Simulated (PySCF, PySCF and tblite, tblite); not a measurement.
# C8H10O: a path driven as rotation about a bond, and NMR exchange

Aim: the barrier and rate of rotation about a bond in C8H10O (`C=C(CC)c1ccoc1`), and what it does to NMR lines.

Computed with tblite 0.8.0 (tight binding) and PySCF 2.14.0 (DFT, with response routines of our own); each step states its level. Atoms count from 0 throughout.

## 1. The molecule as given

19 atoms, charge 0, multiplicity 1; geometry from: force field or distance geometry start.

Bonds of the start (Å): C0–C1 1.33, C0–H10 1.10, C0–H9 1.08, C1–C2 1.51, C1–C4 1.44, C2–C3 1.51, C2–H11 1.10, C2–H12 1.11, C3–H13 1.10, C3–H14 1.10, C3–H15 1.10, C4–C5 1.42, C4–C8 1.38, C5–C6 1.38, C5–H16 1.09, C6–H17 1.08, C6–O7 1.35, C8–H18 1.08, O7–C8 1.36.

## 2. GFN2-xTB relaxation, start minimum

Job settings and geometry (Å):

```
{"job": {"xc": "GFN2-xTB", "basis": "xTB", "kind": "relax"}, "charge": 0, "multiplicity": 1}
C     -0.728200     1.716500    -1.093800
C     -0.510600     0.512600    -0.565400
C     -1.656700    -0.398900    -0.182200
C     -1.881500    -0.490600     1.311900
C      0.812400    -0.006800    -0.306000
C      2.011500     0.733200    -0.135200
C      3.018100    -0.184800     0.063600
O      2.522800    -1.442700     0.024100
C      1.187700    -1.334400    -0.210900
H      0.063700     2.384500    -1.381200
H     -1.749800     2.076500    -1.267100
H     -1.541100    -1.398200    -0.615200
H     -2.598700    -0.010100    -0.620700
H     -2.755100    -1.116900     1.529600
H     -1.026000    -0.946800     1.825100
H     -2.051800     0.490600     1.775300
H      2.144700     1.810200    -0.134500
H      4.079100    -0.118700     0.248400
H      0.649700    -2.266200    -0.273400
```

On the command line:

```
OMP_NUM_THREADS=1 python ens_run.py task.json out
```

One launch serves the whole session.

Log:

```text
step      E/eV     max force
  0    -714.45037    1.140
  1    -714.50759    0.414
  2    -714.51715    0.255
  3    -714.52480    0.159
  4    -714.52873    0.142
  5    -714.53033    0.115
  6    -714.53182    0.118
  7    -714.53325    0.105
  8    -714.53440    0.088
  9    -714.53504    0.060
 10    -714.53549    0.051
 11    -714.53604    0.067
 12    -714.53676    0.066
 13    -714.53749    0.063
 14    -714.53803    0.046
 15    -714.53850    0.055
 16    -714.53904    0.058
 17    -714.53957    0.052
 18    -714.53994    0.048
 19    -714.54017    0.042
 20    -714.54038    0.035
 21    -714.54057    0.029
 22    -714.54068    0.021
 23    -714.54074    0.015
 24    -714.54079    0.017
 25    -714.54085    0.020
 26    -714.54092    0.021
 27    -714.54099    0.021
 28    -714.54106    0.022
 29    -714.54114    0.027
 30    -714.54123    0.027
 31    -714.54132    0.019
 32    -714.54140    0.023
 33    -714.54149    0.025
 34    -714.54158    0.023
 35    -714.54168    0.029
 36    -714.54177    0.029
 37    -714.54186    0.022
 38    -714.54195    0.027
 39    -714.54203    0.024
 40    -714.54208    0.019
 41    -714.54213    0.016
 42    -714.54218    0.019
 43    -714.54226    0.022
 44    -714.54234    0.025
 45    -714.54242    0.023
 46    -714.54250    0.023
 47    -714.54258    0.023
 48    -714.54266    0.024
 49    -714.54272    0.021
 50    -714.54277    0.016
 51    -714.54283    0.017
 52    -714.54289    0.016
 53    -714.54293    0.015
 54    -714.54297    0.012
 55    -714.54301    0.014
 56    -714.54305    0.016
 57    -714.54308    0.014
 58    -714.54310    0.013
 59    -714.54313    0.013
 60    -714.54316    0.014
 61    -714.54321    0.019
 62    -714.54327    0.021
 63    -714.54331    0.017
 64    -714.54335    0.017
 65    -714.54338    0.013
 66    -714.54341    0.012
 67    -714.54343    0.012
 68    -714.54346    0.011
 69    -714.54348    0.010
 70    -714.54349    0.010
 71    -714.54351    0.010
 72    -714.54353    0.009
 73    -714.54355    0.012
 74    -714.54358    0.013
 75    -714.54360    0.009
 76    -714.54361    0.008
 77    -714.54362    0.008
 78    -714.54363    0.009
 79    -714.54365    0.010
 80    -714.54367    0.013
 81    -714.54369    0.013
 82    -714.54371    0.012
 83    -714.54373    0.010
 84    -714.54374    0.005
 85    -714.54374    0.005
 86    -714.54375    0.005
 87    -714.54375    0.005
 88    -714.54376    0.004
 89    -714.54376    0.004
 90    -714.54376    0.005
 91    -714.54377    0.006
 92    -714.54377    0.007
 93    -714.54378    0.006
 94    -714.54379    0.007
 95    -714.54381    0.010
 96    -714.54383    0.011
 97    -714.54386    0.010
 98    -714.54387    0.009
 99    -714.54388    0.008
100    -714.54388    0.007
101    -714.54389    0.006
102    -714.54390    0.006
103    -714.54391    0.006
104    -714.54391    0.005
105    -714.54392    0.006
106    -714.54393    0.006
107    -714.54393    0.005
108    -714.54394    0.003
109    -714.54394    0.003
110    -714.54394    0.004
111    -714.54394    0.004
112    -714.54395    0.004
113    -714.54395    0.004
114    -714.54395    0.005
115    -714.54396    0.004
116    -714.54396    0.005
117    -714.54397    0.005
118    -714.54397    0.005
119    -714.54398    0.007
120    -714.54400    0.010
121    -714.54402    0.013
122    -714.54405    0.012
123    -714.54408    0.012
124    -714.54410    0.011
125    -714.54412    0.009
126    -714.54413    0.006
127    -714.54414    0.005
128    -714.54414    0.005
129    -714.54414    0.004
130    -714.54415    0.005
131    -714.54415    0.003
```

The energy fell by 0.094 eV, and the atoms moved 0.11 Å (root mean square).

## 3. Relaxed scan, rotation

Job settings and geometry (Å):

```
{"job": {"xc": "GFN2-xTB", "basis": "xTB", "coordinate": [["t", [5, 4, 1, 0], 0.25], ["t", [5, 4, 1, 2], 0.25], ["t", [8, 4, 1, 0], 0.25], ["t", [8, 4, 1, 2], 0.25]], "kind": "drive"}, "charge": 0, "multiplicity": 1}
C     -0.719045     1.742551    -1.027554
C     -0.530915     0.514708    -0.551662
C     -1.692333    -0.388066    -0.233241
C     -1.868709    -0.547921     1.277097
C      0.802731    -0.011956    -0.292604
C      2.027662     0.719509    -0.223262
C      3.001223    -0.188683     0.035197
O      2.485575    -1.426333     0.130595
C      1.161821    -1.314595    -0.063784
H      0.097647     2.403810    -1.256984
H     -1.707546     2.125638    -1.215478
H     -1.532020    -1.367871    -0.687561
H     -2.604337     0.035407    -0.657504
H     -2.708500    -1.204216     1.493780
H     -0.972628    -0.969289     1.726007
H     -2.058498     0.419756     1.736215
H      2.155116     1.775688    -0.336907
H      4.059928    -0.086367     0.169449
H      0.593024    -2.222518    -0.029260
```

Log:

```text
point  coordinate     E/eV
  0    -60.600     -714.53513
  1    -45.700     -714.51062
  2    -30.700     -714.47455
  3    -15.700     -714.44111
  4     -0.500     -714.42047
  5     14.500     -714.41171
  6     29.500     -714.40320
  7     44.300     -714.38216
  8     59.700     -714.41580
  9     74.700     -714.51156
 10     89.600     -714.51760
 11    104.600     -714.52339
```

The highest point is number 7, 3.5 kcal/mol above the first.

## 4. Nudged elastic band, leg 1

The job, as its differences from that of step 3:

```diff
@@ -1,2 +1,2 @@
-{"job": {"xc": "GFN2-xTB", "basis": "xTB", "coordinate": [["t", [5, 4, 1, 0], 0.25], ["t", [5, 4, 1, 2], 0.25], ["t", [8, 4, 1, 0], 0.25], ["t", [8, 4, 1, 2], 0.25]], "kind": "drive"}, "charge": 0, "multiplicity": 1}
+{"job": {"xc": "GFN2-xTB", "basis": "xTB", "kind": "neb"}, "charge": 0, "multiplicity": 1}
 C     -0.719045     1.742551    -1.027554
```

Log:

```text
image   E - E0 / eV
  0       0.0000
  1       0.0659
  2       0.1248
  3       0.1679
  4       0.1413
  5       0.0316
  6       0.0157
```

The highest point is number 3, 3.9 kcal/mol above the first.

## 5. Saddle search, leg 1

Job settings and geometry (Å):

```
{"job": {"xc": "GFN2-xTB", "basis": "xTB", "kind": "saddle"}, "charge": 0, "multiplicity": 1}
C     -0.875875     0.969537    -1.861485
C     -0.618624     0.322307    -0.728894
C     -1.743418    -0.139614     0.164559
C     -1.527419    -0.029371     1.670702
C      0.760971    -0.059801    -0.414278
C      1.489214     0.046772     0.807135
C      2.734869    -0.428776     0.549816
O      2.840499    -0.825489    -0.728673
C      1.651661    -0.593714    -1.306030
H     -0.093587     1.256460    -2.543011
H     -1.879418     1.233588    -2.149886
H     -1.926484    -1.193092    -0.073485
H     -2.641891     0.418325    -0.106426
H     -2.427591    -0.360366     2.185073
H     -0.707936    -0.663811     1.995037
H     -1.324126     0.997701     1.965925
H      1.147687     0.447383     1.737704
H      3.600299    -0.534081     1.173501
H      1.541168    -0.863959    -2.337283
```

Log:

```text
step      E/eV     max force
  0    -714.37626   0.0515
  1    -714.38733   0.0501
  2    -714.39241   0.1174
  3    -714.39050   0.0239
  4    -714.39304   0.0343
  5    -714.39530   0.0396
  6    -714.39700   0.0215
  7    -714.39873   0.0633
  8    -714.39791   0.0136
  9    -714.39912   0.0187
 10    -714.40017   0.0233
 11    -714.40085   0.0133
 12    -714.40187   0.0381
 13    -714.40164   0.0126
 14    -714.40331   0.0141
 15    -714.40495   0.0236
 16    -714.40633   0.0141
 17    -714.40784   0.0272
 18    -714.40924   0.0303
 19    -714.41045   0.0289
 20    -714.41168   0.0447
 21    -714.41316   0.0300
 22    -714.41395   0.0989
 23    -714.41390   0.0114
 24    -714.41467   0.0337
 25    -714.41429   0.0058
 26    -714.41464   0.0067
 27    -714.41492   0.0135
 28    -714.41517   0.0146
 29    -714.41539   0.0153
 30    -714.41560   0.0160
 31    -714.41581   0.0107
 32    -714.41610   0.0237
 33    -714.41626   0.0181
 34    -714.41630   0.0066
 35    -714.41630   0.0073
 36    -714.41631   0.0000
lowest wavenumbers (cm-1): -36.0 49.1 132.1 163.9 236.5 260.6
```

Point group C1; 1 imaginary mode, 36i cm⁻¹, carried by C3, C5, C8, O7. Steps downhill from it reached both ends.

## 6. Shieldings, start: CAM-B3LYP/pcSseg-1

Job settings and geometry (Å):

```
{"job": {"kind": "nmr", "xc": "CAM-B3LYP", "basis": "pcSseg-1", "pop": false}, "charge": 0, "multiplicity": 1}
C     -0.719045     1.742551    -1.027554
C     -0.530915     0.514708    -0.551662
C     -1.692333    -0.388066    -0.233241
C     -1.868709    -0.547921     1.277097
C      0.802731    -0.011956    -0.292604
C      2.027662     0.719509    -0.223262
C      3.001223    -0.188683     0.035197
O      2.485575    -1.426333     0.130595
C      1.161821    -1.314595    -0.063784
H      0.097647     2.403810    -1.256984
H     -1.707546     2.125638    -1.215478
H     -1.532020    -1.367871    -0.687561
H     -2.604337     0.035407    -0.657504
H     -2.708500    -1.204216     1.493780
H     -0.972628    -0.969289     1.726007
H     -2.058498     0.419756     1.736215
H      2.155116     1.775688    -0.336907
H      4.059928    -0.086367     0.169449
H      0.593024    -2.222518    -0.029260
```

Log:

```text
coarse grid: 15976 points
cycle   1  E = -385.6579851030  dE =  1.844e+00  |g| = 5.042e-01  |ddm| = 4.138e+00
cycle   2  E = -385.6688962025  dE = -1.091e-02  |g| = 5.133e-01  |ddm| = 8.531e-01
cycle   3  E = -385.7165746080  dE = -4.768e-02  |g| = 7.411e-02  |ddm| = 3.702e-01
cycle   4  E = -385.7173307139  dE = -7.561e-04  |g| = 3.965e-02  |ddm| = 8.351e-02
cycle   5  E = -385.7176563915  dE = -3.257e-04  |g| = 1.167e-02  |ddm| = 4.492e-02
cycle   6  E = -385.7176875422  dE = -3.115e-05  |g| = 3.188e-03  |ddm| = 1.446e-02
cycle   7  E = -385.7176902914  dE = -2.749e-06  |g| = 6.690e-04  |ddm| = 3.175e-03
final grid: 154592 points
cycle   8  E = -385.8047175081  dE = -4.333e-05  |g| = 4.690e-03  |ddm| = 3.033e-02
cycle   9  E = -385.8047184261  dE = -9.179e-07  |g| = 4.487e-03  |ddm| = 8.401e-03
cycle  10  E = -385.8047226322  dE = -4.206e-06  |g| = 9.323e-04  |ddm| = 3.838e-03
cycle  11  E = -385.8047227851  dE = -1.529e-07  |g| = 1.867e-04  |ddm| = 8.009e-04
cycle  12  E = -385.8047227923  dE = -7.167e-09  |g| = 7.180e-05  |ddm| = 2.262e-04
cycle  13  E = -385.8047227935  dE = -1.244e-09  |g| = 1.338e-05  |ddm| = 8.896e-05
cycle  14  E = -385.8047227936  dE = -5.662e-11  |g| = 6.425e-06  |ddm| = 2.039e-05
converged SCF energy = -385.8047227936

GIAO shielding tensors (ppm)
atom      isotropic    diamagn.    paramagn.     s11        s22        s33       span
  0 C       68.095     253.132    -185.038    -33.563     88.494    149.352    182.915
  1 C       30.717     258.446    -227.729    -96.910     30.168    158.895    255.805
  2 C      151.340     246.633     -95.293    137.993    146.472    169.554     31.561
  3 C      167.357     246.675     -79.318    153.313    163.944    184.814     31.501
  4 C       49.111     256.214    -207.103    -29.597     35.002    141.927    171.524
  5 C       66.215     250.637    -184.422    -28.075     69.069    157.650    185.725
  6 C       32.667     254.448    -221.781    -49.777     43.833    103.944    153.722
  7 O       40.426     400.452    -360.026    -94.473    -46.566    262.318    356.791
  8 C       36.628     255.418    -218.790    -35.898     40.088    105.694    141.591
  9 H       26.269      33.041      -6.772     23.152     24.821     30.834      7.682
 10 H       26.494      31.239      -4.745     24.080     24.635     30.768      6.688
 11 H       29.311      31.922      -2.611     26.151     28.209     33.574      7.422
 12 H       29.399      31.063      -1.664     25.158     28.581     34.459      9.301
 13 H       30.606      28.622       1.984     26.736     27.317     37.765     11.029
 14 H       30.260      31.687      -1.427     24.894     31.634     34.253      9.359
 15 H       30.833      30.293       0.540     26.957     29.059     36.483      9.526
 16 H       24.863      33.213      -8.349     22.295     24.861     27.434      5.139
 17 H       24.318      29.461      -5.143     21.402     25.459     26.092      4.690
 18 H       24.291      33.749      -9.458     20.694     23.748     28.430      7.736
```

It took 41 s on 1 thread of Arm Neoverse V2, shared host; peak memory 1.1 GiB.

Key values: HOMO -7.59 eV, LUMO 0.73 eV; dipole 0.39 D.

(Part 1 of 2 ends here.)
